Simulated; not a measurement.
# Ir2Ru: properties of a relaxed candidate, part 3 of 3

This session takes a relaxed cell of Ir2Ru and sets out to compute bands, density of states and charges, tighten the relaxation, test it by its phonons and get its elastic tensor.

DFT PBE, scalar-relativistic, plane waves, PAW. The steps go on from the part before.

## Step 4: Zone-centre modes

Contents of input.yaml:

```yaml
crystal:
  lattice:
    - [2.7431926515, 0.0, 0.0]
    - [-1.3715963257, 2.3756745237, 0.0]
    - [0.0, 0.0, 13.1731715493]
  atoms:
    - { symbol: Ru, position: [0.3333333333, 0.6666666667, 0.6652714795] }
    - { symbol: Ru, position: [0.3333333333, 0.6666666667, 0.3347285205] }
    - { symbol: Ir, position: [0.3333333333, 0.6666666667, 0.0] }
    - { symbol: Ir, position: [0.6666666667, 0.3333333333, 0.8292301167] }
    - { symbol: Ir, position: [0.6666666667, 0.3333333333, 0.1707698833] }
    - { symbol: Ir, position: [0.6666666667, 0.3333333333, 0.5] }
basis:
  ecutwfc: 420
kpoints:
  mp_grid: { grid: [18, 18, 4] }
hamiltonian:
  xc: pbe
scf:
  occupations: { method: fermi_dirac, width: 0.15 }
output:
  eigenvalues: true
phonons:
  method: dfpt
  eigenvectors: true
```

Started as:

```bash
> dft run input.yaml --threads 1 --pin off --max-ram 2560MiB --backend cpu --events-out ev --progress --plain --runs-dir out
```

The log of the run:

```text
Warning: RAYON_NUM_THREADS=1 ignored (pool sized by the plan → 1); use --threads N
band count auto-derived: 61 (N_el = 100.0; filled up to band 50; 60 by the electrons, moments and atoms)
Engine: dft, x86_64-unknown-linux-gnu
Pseudopotentials: kind: paw
Pseudopotential: Ru, paw, valence charge 16, recommended cutoff 420 eV (normal), Ru.paw
Pseudopotential: Ir, paw, valence charge 17, recommended cutoff 420 eV (normal), Ir.paw
Functional definition: PBE
  parameter kappa = 0.804
  parameter beta = 0.06672455060314922
  exchange = pbe_x(kappa = kappa, mu = beta*pi^2/3)
  correlation = pbe_c(beta = beta)
Crystal: 6 atoms, lattice volume = 85.849 Å³
Basis set: ecut = 420 eV, 1695 PW (Γ), exchange–correlation on 40×40×180 points (8 copies of the dense FFT grid, shifted against one another)
Bands: 61, of which v1, the nominal top of the filled ones, is band 50 counted from 1 (49 counted from 0)
Symmetry: 12 space group operations
k-points: 353 of 1296 (irreducible under 2 space group operations, time reversal used)
Non-local potential: Ru, projectors of the file, l = 0: 3, l = 1: 2, l = 2: 2, l = 3: 1
Non-local potential: Ir, projectors of the file, l = 0: 3, l = 1: 2, l = 2: 2, l = 3: 1
PAW form: soft (Blöchl's): semilocal exchange-correlation on the pseudo side does not see the compensation charge
PAW one-centre angular grid: Ru, 590 points (default); XC on 64 Gauss nodes
PAW one-centre angular grid: Ir, 590 points (default); XC on 64 Gauss nodes
Initial density: superposition of atomic densities (neutral atoms: chi_scale 0, normalization atom), corrected by the library's trained network
Initial wavefunctions: pseudopotential atomic-orbital guess
Functional: x = pbe(κ = 0.804, μ = 0.2195149727645171), c = pbe(β = 0.06672455060314922)
SCF iter   1: F=—  HF=-59498.851599 eV  |F-HF|=—  |Δ(HF+E_count)|=         —  Δρ=8.42e-3  dr2=1.36e-1  ethr=1.77e-3  ⟨swp⟩=5.1  Hψ=67777  notcnv=0  defer=15
preconditioner: auto → Kerker (q_TF=auto, 2.799 Å⁻¹)  [metal: Δε(μ)=0.003 eV  Ē_g=6.544 eV  σ=0.150 eV  W_gap=0.00  n_scr=28 (ndim 8)  ℏωp=28.9 eV  f_vac=0.000  D(μ)=6.35/eV (n_scr^D=80)]
SCF iter   2: F=—  HF=-59498.861685 eV  |F-HF|=—  |Δ(HF+E_count)|=   1.01e-2  Δρ=4.89e-3  dr2=5.21e-2  ethr=1.36e-4  ⟨swp⟩=1.0  Hψ=25063  notcnv=0  defer=15
SCF iter   3: F=—  HF=-59498.865261 eV  |F-HF|=—  |Δ(HF+E_count)|=   3.58e-3  Δρ=5.04e-4  dr2=1.10e-3  ethr=5.21e-5  ⟨swp⟩=1.0  Hψ=21476  notcnv=0  defer=15
SCF iter   4: F=—  HF=-59498.865231 eV  |F-HF|=—  |Δ(HF+E_count)|=   3.00e-5  Δρ=1.64e-4  dr2=3.28e-4  ethr=1.10e-6  ⟨swp⟩=1.2  Hψ=21585  notcnv=0  defer=15
SCF iter   5: F=—  HF=-59498.865228 eV  |F-HF|=—  |Δ(HF+E_count)|=   3.33e-6  Δρ=8.66e-5  dr2=6.54e-6  ethr=3.28e-7  ⟨swp⟩=1.0  Hψ=21476  notcnv=0  defer=15
SCF iter   6: F=—  HF=-59498.865238 eV  |F-HF|=—  |Δ(HF+E_count)|=   1.01e-5  Δρ=1.90e-5  dr2=2.41e-6  ethr=6.54e-9  ⟨swp⟩=2.0  Hψ=36520  notcnv=0  defer=15
SCF iter   7: F=—  HF=-59498.865238 eV  |F-HF|=—  |Δ(HF+E_count)|=   3.41e-8  Δρ=3.98e-6  dr2=4.49e-8  ethr=2.41e-9  ⟨swp⟩=1.0  Hψ=21476  notcnv=0  defer=15
SCF iter   8: F=—  HF=-59498.865238 eV  |F-HF|=—  |Δ(HF+E_count)|=   3.46e-9  Δρ=1.02e-6  dr2=2.75e-9  ethr=4.49e-11  ⟨swp⟩=1.6  Hψ=25385  notcnv=0  defer=15
SCF iter   9: F=—  HF=-59498.865238 eV  |F-HF|=—  |Δ(HF+E_count)|=  1.46e-10  Δρ=1.96e-7  dr2=4.23e-11  ethr=2.75e-12  ⟨swp⟩=1.3  Hψ=21751  notcnv=0  defer=15
SCF iter  10: F=-59498.865238 eV  HF=-59498.865238 eV  |F-HF|=0.00e0  |Δ(HF+E_count)|=    0.00e0  Δρ=4.79e-8  dr2=3.90e-12  ethr=1.00e-12  ⟨swp⟩=5.8  Hψ=89915  notcnv=0
SCF 1 converged in 10 iterations: F = -59498.865238 eV  dr2 = 3.90e-12
DFPT response loops at Γ: preconditioner auto → Kerker (q_TF=auto, 2.799 Å⁻¹) (partly filled bands, converged f_vac=0.000); β = 1.00, the filter's whole step (`scf.mixing.beta` (0.50) is not read by the response loops under this deck's `scf.mixing.preconditioner`; to damp them name `kerker` or `kerker_dos`, under which they read `scf.mixing.beta`, and type it under 1.00, their step now; both keys bind the ground state too); Broyden in place of MSR1
the run's response loops start from zero, take more passes and end by a threshold: the memory limit or budget leaves too little room for the subspace of the ground state's own states beside the solves, or none could be made (phonons.method)
```

Run time: 42 min. Hardware: 1 thread of Intel Xeon at 2.50GHz (Skylake/Cascade Lake), shared host.

The run hit its time limit, so its numbers aren't used.

## Step 5: Strained cells: the elastic tensor

input.yaml, as its differences from that of step 4:

```diff
@@ -21,5 +21,8 @@
 output:
+  forces: true
+  stress: true
   eigenvalues: true
-phonons:
-  method: dfpt
-  eigenvectors: true
+elastic:
+  mode: relaxed_ion
+  amplitude: 0.005
+  stencil: two_point
```

Started as:

```bash
> dft run input.yaml --threads 1 --pin off --max-ram 2560MiB --backend cpu --events-out ev --progress --plain --runs-dir out
```

The log of the run:

```text
Warning: RAYON_NUM_THREADS=1 ignored (pool sized by the plan → 1); use --threads N
band count auto-derived: 63 (N_el = 100.0; filled up to band 50; 60 by the electrons, moments and atoms)
Engine: dft, x86_64-unknown-linux-gnu
Pseudopotentials: kind: paw
Pseudopotential: Ru, paw, valence charge 16, recommended cutoff 420 eV (normal), Ru.paw
Pseudopotential: Ir, paw, valence charge 17, recommended cutoff 420 eV (normal), Ir.paw
Functional definition: PBE
  parameter kappa = 0.804
  parameter beta = 0.06672455060314922
  exchange = pbe_x(kappa = kappa, mu = beta*pi^2/3)
  correlation = pbe_c(beta = beta)
Crystal: 6 atoms, lattice volume = 85.849 Å³
Basis set: ecut = 420 eV, 1695 PW (Γ), exchange–correlation on 40×40×180 points (8 copies of the dense FFT grid, shifted against one another)
Bands: 63, of which v1, the nominal top of the filled ones, is band 50 counted from 1 (49 counted from 0)
Symmetry: 12 space group operations
Space group: P-6m2 (ITA 187), of the structure as read, at distance tolerance 4.4e-5 Å
k-points: 111 of 1296 (time reversal used)
Non-local potential: Ru, projectors of the file, l = 0: 3, l = 1: 2, l = 2: 2, l = 3: 1
Non-local potential: Ir, projectors of the file, l = 0: 3, l = 1: 2, l = 2: 2, l = 3: 1
PAW form: soft (Blöchl's): semilocal exchange-correlation on the pseudo side does not see the compensation charge
PAW one-centre angular grid: Ru, 590 points (default); XC on 64 Gauss nodes
PAW one-centre angular grid: Ir, 590 points (default); XC on 64 Gauss nodes
Initial density: superposition of atomic densities (neutral atoms: chi_scale 0, normalization atom), corrected by the library's trained network
Initial wavefunctions: pseudopotential atomic-orbital guess
Functional: x = pbe(κ = 0.804, μ = 0.2195149727645171), c = pbe(β = 0.06672455060314922)
SCF iter   1: F=—  HF=-59498.851662 eV  |F-HF|=—  |Δ(HF+E_count)|=         —  Δρ=8.42e-3  dr2=1.36e-1  ethr=1.77e-3  ⟨swp⟩=5.5  Hψ=22716  notcnv=0  defer=49
preconditioner: auto → Kerker (q_TF=auto, 2.799 Å⁻¹)  [metal: Δε(μ)=0.003 eV  Ē_g=7.672 eV  σ=0.150 eV  W_gap=0.00  n_scr=28 (ndim 8)  ℏωp=28.9 eV  f_vac=0.000  D(μ)=6.35/eV (n_scr^D=80)]
SCF iter   2: F=—  HF=-59498.861697 eV  |F-HF|=—  |Δ(HF+E_count)|=   1.00e-2  Δρ=4.90e-3  dr2=5.26e-2  ethr=1.36e-4  ⟨swp⟩=1.0  Hψ=8107  notcnv=0  defer=45
SCF iter   3: F=—  HF=-59498.865261 eV  |F-HF|=—  |Δ(HF+E_count)|=   3.56e-3  Δρ=5.08e-4  dr2=1.10e-3  ethr=5.26e-5  ⟨swp⟩=1.0  Hψ=6902  notcnv=0  defer=45
SCF iter   4: F=—  HF=-59498.865231 eV  |F-HF|=—  |Δ(HF+E_count)|=   3.03e-5  Δρ=1.68e-4  dr2=3.38e-4  ethr=1.10e-6  ⟨swp⟩=1.2  Hψ=6941  notcnv=0  defer=45
SCF iter   5: F=—  HF=-59498.865228 eV  |F-HF|=—  |Δ(HF+E_count)|=   3.03e-6  Δρ=8.85e-5  dr2=6.77e-6  ethr=3.38e-7  ⟨swp⟩=1.0  Hψ=6902  notcnv=0  defer=45
SCF iter   6: F=—  HF=-59498.865238 eV  |F-HF|=—  |Δ(HF+E_count)|=   9.74e-6  Δρ=1.88e-5  dr2=2.45e-6  ethr=6.77e-9  ⟨swp⟩=2.0  Hψ=11556  notcnv=0  defer=45
SCF iter   7: F=—  HF=-59498.865238 eV  |F-HF|=—  |Δ(HF+E_count)|=   3.35e-8  Δρ=4.03e-6  dr2=4.60e-8  ethr=2.45e-9  ⟨swp⟩=1.0  Hψ=6902  notcnv=0  defer=45
SCF iter   8: F=—  HF=-59498.865238 eV  |F-HF|=—  |Δ(HF+E_count)|=   3.71e-9  Δρ=1.00e-6  dr2=2.76e-9  ethr=4.60e-11  ⟨swp⟩=1.4  Hψ=7631  notcnv=0  defer=45
SCF iter   9: F=—  HF=-59498.865238 eV  |F-HF|=—  |Δ(HF+E_count)|=  1.02e-10  Δρ=1.94e-7  dr2=4.28e-11  ethr=2.76e-12  ⟨swp⟩=1.3  Hψ=7042  notcnv=0  defer=45
SCF iter  10: F=—  HF=-59498.865238 eV  |F-HF|=—  |Δ(HF+E_count)|=    0.00e0  Δρ=4.67e-8  dr2=3.13e-12  ethr=4.28e-14 (applied; sched 1.00e-12)  ⟨swp⟩=2.0  Hψ=10423  notcnv=0  defer=57
SCF iter  11: F=—  HF=-59498.865238 eV  |F-HF|=—  |Δ(HF+E_count)|=  1.46e-11  Δρ=1.00e-8  dr2=1.96e-13  ethr=3.13e-15 (applied; sched 1.00e-12)  ⟨swp⟩=1.6  Hψ=7090  notcnv=0  defer=91
SCF iter  12: F=-59498.865238 eV  HF=-59498.865238 eV  |F-HF|=1.46e-11  |Δ(HF+E_count)|=  1.46e-11  Δρ=3.16e-9  dr2=2.56e-14  ethr=1.00e-12  ⟨swp⟩=5.9  Hψ=20165  notcnv=0
SCF 1 converged in 12 iterations: F = -59498.865238 eV  dr2 = 2.56e-14
relax step   1: F+E_penalty+E_count = -59498.86523768 eV  Δ(F+E_penalty+E_count) = +0.000e0 eV  max|allowed force component| = 7.769e-4 eV/Å  Δτ_max = 0.0000 Å  (12 SCF iters, accepted)
Initial density: handed on by an earlier stage of this run
Initial wavefunctions: pseudopotential atomic-orbital guess (no wavefunctions were taken with the density)
iter 1 solved again at ethr=1.55e-5 eV; its pass at ethr=3.10e-3 eV (dr2=1.55e-2 eV) is discarded
SCF iter   1: F=—  HF=-59498.865598 eV  |F-HF|=—  |Δ(HF+E_count)|=         —  Δρ=1.22e-3  dr2=1.53e-2  ethr=1.55e-5  ⟨swp⟩=2.1  Hψ=35344  notcnv=0
preconditioner: auto → Kerker (q_TF=auto, 2.799 Å⁻¹)  [metal: Δε(μ)=0.023 eV  Ē_g=7.671 eV  σ=0.150 eV  W_gap=0.04  n_scr=28 (ndim 8)  ℏωp=28.9 eV  f_vac=0.000  D(μ)=6.34/eV (n_scr^D=80)]
SCF iter   2: F=—  HF=-59498.865370 eV  |F-HF|=—  |Δ(HF+E_count)|=   2.28e-4  Δρ=6.44e-4  dr2=5.71e-3  ethr=1.53e-5  ⟨swp⟩=1.0  Hψ=6993  notcnv=0
SCF iter   3: F=—  HF=-59498.865233 eV  |F-HF|=—  |Δ(HF+E_count)|=   1.37e-4  Δρ=1.02e-4  dr2=1.99e-4  ethr=5.71e-6  ⟨swp⟩=1.0  Hψ=6993  notcnv=0
SCF iter   4: F=—  HF=-59498.865224 eV  |F-HF|=—  |Δ(HF+E_count)|=   8.57e-6  Δρ=2.80e-5  dr2=4.21e-6  ethr=1.99e-7  ⟨swp⟩=1.0  Hψ=6999  notcnv=0
SCF iter   5: F=—  HF=-59498.865238 eV  |F-HF|=—  |Δ(HF+E_count)|=   1.34e-5  Δρ=7.33e-6  dr2=1.06e-7  ethr=4.21e-9  ⟨swp⟩=1.3  Hψ=7073  notcnv=0
SCF iter   6: F=—  HF=-59498.865238 eV  |F-HF|=—  |Δ(HF+E_count)|=   1.17e-8  Δρ=2.23e-6  dr2=1.24e-8  ethr=1.06e-10  ⟨swp⟩=2.1  Hψ=11188  notcnv=0
SCF iter   7: F=—  HF=-59498.865238 eV  |F-HF|=—  |Δ(HF+E_count)|=   1.01e-9  Δρ=5.59e-7  dr2=8.75e-10  ethr=1.24e-11  ⟨swp⟩=1.5  Hψ=7931  notcnv=0
SCF iter   8: F=—  HF=-59498.865238 eV  |F-HF|=—  |Δ(HF+E_count)|=  6.55e-11  Δρ=1.84e-7  dr2=1.60e-10  ethr=8.75e-13 (applied; sched 1.00e-12)  ⟨swp⟩=1.7  Hψ=8080  notcnv=0
SCF iter   9: F=—  HF=-59498.865238 eV  |F-HF|=—  |Δ(HF+E_count)|=  1.46e-11  Δρ=5.99e-8  dr2=6.95e-12  ethr=1.60e-13 (applied; sched 1.00e-12)  ⟨swp⟩=1.1  Hψ=7002  notcnv=0
SCF iter  10: F=—  HF=-59498.865238 eV  |F-HF|=—  |Δ(HF+E_count)|=  7.28e-12  Δρ=1.21e-8  dr2=3.27e-13  ethr=6.95e-15 (applied; sched 1.00e-12)  ⟨swp⟩=1.4  Hψ=7169  notcnv=0
SCF iter  11: F=-59498.865238 eV  HF=-59498.865238 eV  |F-HF|=0.00e0  |Δ(HF+E_count)|=  7.28e-12  Δρ=4.06e-9  dr2=2.24e-14  ethr=1.00e-12  ⟨swp⟩=3.8  Hψ=19384  notcnv=0
SCF 2 converged in 11 iterations: F = -59498.865238 eV  dr2 = 2.24e-14
relax step   2: F+E_penalty+E_count = -59498.86523771 eV  Δ(F+E_penalty+E_count) = -2.321e-8 eV  max|allowed force component| = 5.950e-4 eV/Å  Δτ_max = 0.0001 Å  (11 SCF iters, accepted)
Initial wavefunctions: those handed on with the density
iter 1 solved again at ethr=1.84e-11 eV; its pass at ethr=3.10e-3 eV (dr2=1.84e-8 eV) is discarded
SCF iter   1: F=—  HF=-59498.865229 eV  |F-HF|=—  |Δ(HF+E_count)|=         —  Δρ=3.46e-6  dr2=1.42e-8  ethr=1.84e-11  ⟨swp⟩=2.4  Hψ=26382  notcnv=0
preconditioner: auto → Kerker (q_TF=auto, 2.799 Å⁻¹)  [metal: Δε(μ)=0.019 eV  Ē_g=7.670 eV  σ=0.150 eV  W_gap=0.03  n_scr=28 (ndim 8)  ℏωp=28.9 eV  f_vac=0.000  D(μ)=6.35/eV (n_scr^D=80)]
SCF iter   2: F=—  HF=-59498.865238 eV  |F-HF|=—  |Δ(HF+E_count)|=   8.48e-6  Δρ=1.75e-6  dr2=3.48e-9  ethr=1.42e-11  ⟨swp⟩=2.0  Hψ=12049  notcnv=0
SCF iter   3: F=—  HF=-59498.865238 eV  |F-HF|=—  |Δ(HF+E_count)|=  4.73e-10  Δρ=4.21e-7  dr2=1.70e-10  ethr=3.48e-12  ⟨swp⟩=2.0  Hψ=8885  notcnv=0
SCF iter   4: F=—  HF=-59498.865238 eV  |F-HF|=—  |Δ(HF+E_count)|=  7.28e-12  Δρ=1.53e-7  dr2=2.43e-11  ethr=1.70e-13 (applied; sched 1.00e-12)  ⟨swp⟩=2.2  Hψ=10084  notcnv=0
SCF iter   5: F=—  HF=-59498.865238 eV  |F-HF|=—  |Δ(HF+E_count)|=    0.00e0  Δρ=2.42e-8  dr2=1.19e-12  ethr=2.43e-14 (applied; sched 1.00e-12)  ⟨swp⟩=2.4  Hψ=10062  notcnv=0
SCF iter   6: F=—  HF=-59498.865238 eV  |F-HF|=—  |Δ(HF+E_count)|=  2.91e-11  Δρ=6.41e-9  dr2=1.23e-13  ethr=1.19e-15 (applied; sched 1.00e-12)  ⟨swp⟩=1.5  Hψ=7371  notcnv=0  defer=1
iter 7 did not close the SCF: its close was put off for the readings that it lacked (scf_convergence_deferred on its scf_iter line)
SCF iter   7: F=-59498.865238 eV  HF=-59498.865238 eV  |F-HF|=0.00e0  |Δ(HF+E_count)|=    0.00e0  Δρ=1.92e-9  dr2=1.34e-14  ethr=1.23e-16 (applied; sched 1.00e-12)  ⟨swp⟩=1.4  Hψ=7176  notcnv=0  defer=3
iter 8 did not close the SCF: its close was put off for the readings that it lacked (scf_convergence_deferred on its scf_iter line)
SCF iter   8: F=-59498.865238 eV  HF=-59498.865238 eV  |F-HF|=1.46e-11  |Δ(HF+E_count)|=    0.00e0  Δρ=9.07e-10  dr2=8.03e-16  ethr=1.00e-16 (applied; sched 1.00e-12)  ⟨swp⟩=1.0  Hψ=6901  notcnv=0  defer=4
iter 9 did not close the SCF: its close was put off for the readings that it lacked (scf_convergence_deferred on its scf_iter line)
SCF iter   9: F=-59498.865238 eV  HF=-59498.865238 eV  |F-HF|=2.18e-11  |Δ(HF+E_count)|=  7.28e-12  Δρ=3.51e-10  dr2=1.52e-16  ethr=1.00e-16 (applied; sched 1.00e-12)  ⟨swp⟩=1.0  Hψ=6901  notcnv=0  defer=4
iter 10 did not close the SCF: its close was put off for the readings that it lacked (scf_convergence_deferred on its scf_iter line)
SCF iter  10: F=-59498.865238 eV  HF=-59498.865238 eV  |F-HF|=2.18e-11  |Δ(HF+E_count)|=    0.00e0  Δρ=5.72e-11  dr2=2.56e-18  ethr=1.00e-16 (applied; sched 1.00e-12)  ⟨swp⟩=1.0  Hψ=6901  notcnv=0  defer=4
SCF iter  11: F=-59498.865238 eV  HF=-59498.865238 eV  |F-HF|=1.46e-11  |Δ(HF+E_count)|=  3.64e-11  Δρ=1.42e-11  dr2=2.59e-19  ethr=1.00e-12  ⟨swp⟩=1.2  Hψ=14361  notcnv=0
SCF 3 converged in 11 iterations: F = -59498.865238 eV  dr2 = 2.59e-19
relax step   3: F+E_penalty+E_count = -59498.86523773 eV  Δ(F+E_penalty+E_count) = -2.241e-8 eV  max|allowed force component| = 1.739e-5 eV/Å  Δτ_max = 0.0000 Å  (11 SCF iters, accepted)
[... 40 lines left out ...]
relax step   1: F+E_penalty+E_count = -59498.86125627 eV  Δ(F+E_penalty+E_count) = +0.000e0 eV  max|allowed force component| = 1.016e-2 eV/Å  Δτ_max = 0.0000 Å  (12 SCF iters, accepted)
[... 11 lines left out ...]
relax step   2: F+E_penalty+E_count = -59498.86127290 eV  Δ(F+E_penalty+E_count) = -1.662e-5 eV  max|allowed force component| = 3.385e-3 eV/Å  Δτ_max = 0.0013 Å  (8 SCF iters, accepted)
[... 8 lines left out ...]
relax step   3: F+E_penalty+E_count = -59498.86127447 eV  Δ(F+E_penalty+E_count) = -1.572e-6 eV  max|allowed force component| = 1.553e-4 eV/Å  Δτ_max = 0.0003 Å  (7 SCF iters, accepted)
SCF iter   1: F=—  HF=-59498.861266 eV  |F-HF|=—  |Δ(HF+E_count)|=         —  Δρ=1.70e-6  dr2=9.52e-10  ethr=2.25e-11  ⟨swp⟩=6.4  Hψ=73708  notcnv=0  defer=1
SCF iter   2: F=—  HF=-59498.861274 eV  |F-HF|=—  |Δ(HF+E_count)|=   8.50e-6  Δρ=9.40e-7  dr2=3.27e-10  ethr=9.52e-13 (applied; sched 1.00e-12)  ⟨swp⟩=2.1  Hψ=35068  notcnv=0  defer=1
SCF iter   3: F=—  HF=-59498.861274 eV  |F-HF|=—  |Δ(HF+E_count)|=  2.91e-11  Δρ=3.03e-7  dr2=3.81e-11  ethr=3.27e-13 (applied; sched 1.00e-12)  ⟨swp⟩=2.0  Hψ=29148  notcnv=0  defer=1
SCF iter   4: F=—  HF=-59498.861274 eV  |F-HF|=—  |Δ(HF+E_count)|=    0.00e0  Δρ=1.13e-7  dr2=3.16e-12  ethr=3.81e-14 (applied; sched 1.00e-12)  ⟨swp⟩=2.1  Hψ=27096  notcnv=0  defer=173
SCF iter   5: F=—  HF=-59498.861274 eV  |F-HF|=—  |Δ(HF+E_count)|=  1.46e-11  Δρ=3.76e-8  dr2=3.81e-13  ethr=3.16e-15 (applied; sched 1.00e-12)  ⟨swp⟩=1.0  Hψ=16978  notcnv=0  defer=234
iter 6 did not close the SCF: its close was put off for the readings that it lacked (scf_convergence_deferred on its scf_iter line)
SCF iter   6: F=-59498.861274 eV  HF=-59498.861274 eV  |F-HF|=3.64e-11  |Δ(HF+E_count)|=  2.91e-11  Δρ=1.57e-8  dr2=5.71e-14  ethr=3.81e-16 (applied; sched 1.00e-12)  ⟨swp⟩=1.0  Hψ=16965  notcnv=0  defer=234
iter 7 did not close the SCF: its close was put off for the readings that it lacked (scf_convergence_deferred on its scf_iter line)
SCF iter   7: F=-59498.861274 eV  HF=-59498.861274 eV  |F-HF|=0.00e0  |Δ(HF+E_count)|=  1.46e-11  Δρ=5.11e-9  dr2=6.81e-15  ethr=1.00e-16 (applied; sched 1.00e-12)  ⟨swp⟩=1.0  Hψ=16965  notcnv=0  defer=234
iter 8 did not close the SCF: its close was put off for the readings that it lacked (scf_convergence_deferred on its scf_iter line)
SCF iter   8: F=-59498.861274 eV  HF=-59498.861274 eV  |F-HF|=1.46e-11  |Δ(HF+E_count)|=  1.46e-11  Δρ=2.13e-10  dr2=6.72e-17  ethr=1.00e-16 (applied; sched 1.00e-12)  ⟨swp⟩=1.0  Hψ=16965  notcnv=0  defer=234
iter 9 did not close the SCF: its close was put off for the readings that it lacked (scf_convergence_deferred on its scf_iter line)
SCF iter   9: F=-59498.861274 eV  HF=-59498.861274 eV  |F-HF|=2.91e-11  |Δ(HF+E_count)|=  2.18e-11  Δρ=1.46e-10  dr2=1.73e-17  ethr=1.00e-16 (applied; sched 1.00e-12)  ⟨swp⟩=1.0  Hψ=16965  notcnv=0  defer=234
SCF iter  10: F=-59498.861274 eV  HF=-59498.861274 eV  |F-HF|=0.00e0  |Δ(HF+E_count)|=  7.28e-12  Δρ=2.91e-11  dr2=1.40e-18  ethr=1.00e-12  ⟨swp⟩=1.3  Hψ=35377  notcnv=0
SCF 8 converged in 10 iterations: F = -59498.861274 eV  dr2 = 1.40e-18
relax step   4: F+E_penalty+E_count = -59498.86127447 eV  Δ(F+E_penalty+E_count) = -2.939e-9 eV  max|allowed force component| = 1.062e-5 eV/Å  Δτ_max = 0.0000 Å  (10 SCF iters, accepted)
iter 1 solved again at ethr=1.00e-12 eV; its pass at ethr=3.10e-3 eV (dr2=1.52e-10 eV) is discarded
SCF iter   1: F=—  HF=-59498.861266 eV  |F-HF|=—  |Δ(HF+E_count)|=         —  Δρ=7.52e-7  dr2=1.43e-10  ethr=1.00e-12  ⟨swp⟩=2.0  Hψ=65788  notcnv=0
SCF iter   2: F=—  HF=-59498.861274 eV  |F-HF|=—  |Δ(HF+E_count)|=   8.50e-6  Δρ=3.50e-7  dr2=3.06e-11  ethr=1.43e-13 (applied; sched 1.00e-12)  ⟨swp⟩=3.0  Hψ=45063  notcnv=0
SCF iter   3: F=—  HF=-59498.861274 eV  |F-HF|=—  |Δ(HF+E_count)|=  7.28e-12  Δρ=2.37e-7  dr2=1.39e-11  ethr=3.06e-14 (applied; sched 1.00e-12)  ⟨swp⟩=1.0  Hψ=17199  notcnv=0
SCF iter   4: F=—  HF=-59498.861274 eV  |F-HF|=—  |Δ(HF+E_count)|=    0.00e0  Δρ=1.33e-7  dr2=4.47e-12  ethr=1.39e-14 (applied; sched 1.00e-12)  ⟨swp⟩=1.0  Hψ=17199  notcnv=0
SCF iter   5: F=—  HF=-59498.861274 eV  |F-HF|=—  |Δ(HF+E_count)|=  1.46e-11  Δρ=1.11e-7  dr2=3.09e-12  ethr=4.47e-15 (applied; sched 1.00e-12)  ⟨swp⟩=1.0  Hψ=17199  notcnv=0
SCF iter   6: F=—  HF=-59498.861274 eV  |F-HF|=—  |Δ(HF+E_count)|=  1.46e-11  Δρ=6.93e-8  dr2=1.21e-12  ethr=3.09e-15 (applied; sched 1.00e-12)  ⟨swp⟩=1.0  Hψ=17199  notcnv=0
SCF iter   7: F=—  HF=-59498.861274 eV  |F-HF|=—  |Δ(HF+E_count)|=  1.46e-11  Δρ=3.99e-8  dr2=4.05e-13  ethr=1.21e-15 (applied; sched 1.00e-12)  ⟨swp⟩=1.0  Hψ=17199  notcnv=0
SCF iter   8: F=—  HF=-59498.861274 eV  |F-HF|=—  |Δ(HF+E_count)|=  1.46e-11  Δρ=2.54e-8  dr2=1.65e-13  ethr=4.05e-16 (applied; sched 1.00e-12)  ⟨swp⟩=1.0  Hψ=17199  notcnv=0
iter 9 did not close the SCF: its close was put off for the readings that it lacked (scf_convergence_deferred on its scf_iter line)
SCF iter   9: F=-59498.861274 eV  HF=-59498.861274 eV  |F-HF|=0.00e0  |Δ(HF+E_count)|=    0.00e0  Δρ=1.78e-8  dr2=8.14e-14  ethr=1.65e-16 (applied; sched 1.00e-12)  ⟨swp⟩=1.0  Hψ=17199  notcnv=0
iter 10 did not close the SCF: its close was put off for the readings that it lacked (scf_convergence_deferred on its scf_iter line)
SCF iter  10: F=-59498.861274 eV  HF=-59498.861274 eV  |F-HF|=0.00e0  |Δ(HF+E_count)|=    0.00e0  Δρ=3.09e-10  dr2=2.00e-16  ethr=1.00e-16 (applied; sched 1.00e-12)  ⟨swp⟩=1.0  Hψ=17212  notcnv=0
iter 11 did not close the SCF: its close was put off for the readings that it lacked (scf_convergence_deferred on its scf_iter line)
SCF iter  11: F=-59498.861274 eV  HF=-59498.861274 eV  |F-HF|=0.00e0  |Δ(HF+E_count)|=  7.28e-12  Δρ=1.65e-10  dr2=7.02e-17  ethr=1.00e-16 (applied; sched 1.00e-12)  ⟨swp⟩=1.0  Hψ=17199  notcnv=0
iter 12 did not close the SCF: its close was put off for the readings that it lacked (scf_convergence_deferred on its scf_iter line)
SCF iter  12: F=-59498.861274 eV  HF=-59498.861274 eV  |F-HF|=0.00e0  |Δ(HF+E_count)|=  7.28e-12  Δρ=1.39e-10  dr2=1.22e-17  ethr=1.00e-16 (applied; sched 1.00e-12)  ⟨swp⟩=1.0  Hψ=17199  notcnv=0
SCF iter  13: F=-59498.861274 eV  HF=-59498.861274 eV  |F-HF|=2.91e-11  |Δ(HF+E_count)|=  1.46e-11  Δρ=5.23e-11  dr2=2.51e-18  ethr=1.00e-12  ⟨swp⟩=2.0  Hψ=36036  notcnv=0
SCF 9 converged in 13 iterations: F = -59498.861274 eV  dr2 = 2.51e-18
Crystal: 6 atoms, lattice volume = 86.278 Å³
```

Run time: 25 min. Hardware: 1 thread of Intel Xeon at 2.50GHz (Skylake/Cascade Lake), shared host.

Time ran out before the run ended; nothing from it is used below.

## Step 6: Results

The summary covers parts 1 to 3.

```
                 quantity                          value
                      gap                   none (metal)
states at the Fermi level           6.77 per eV per cell
            Bader charges  Ru +0.21, Ir -0.19 to -0.03 e
```

It comes out metallic. Of the projected weight within 0.25 eV of the Fermi level, the largest part is Ir 5d (64 %) and Ru 4d (33 %). Bader charges reach 0.2 e, so charge transfer in this metal is small. Spin-orbit coupling is left out, which matters for the bands of Ir.
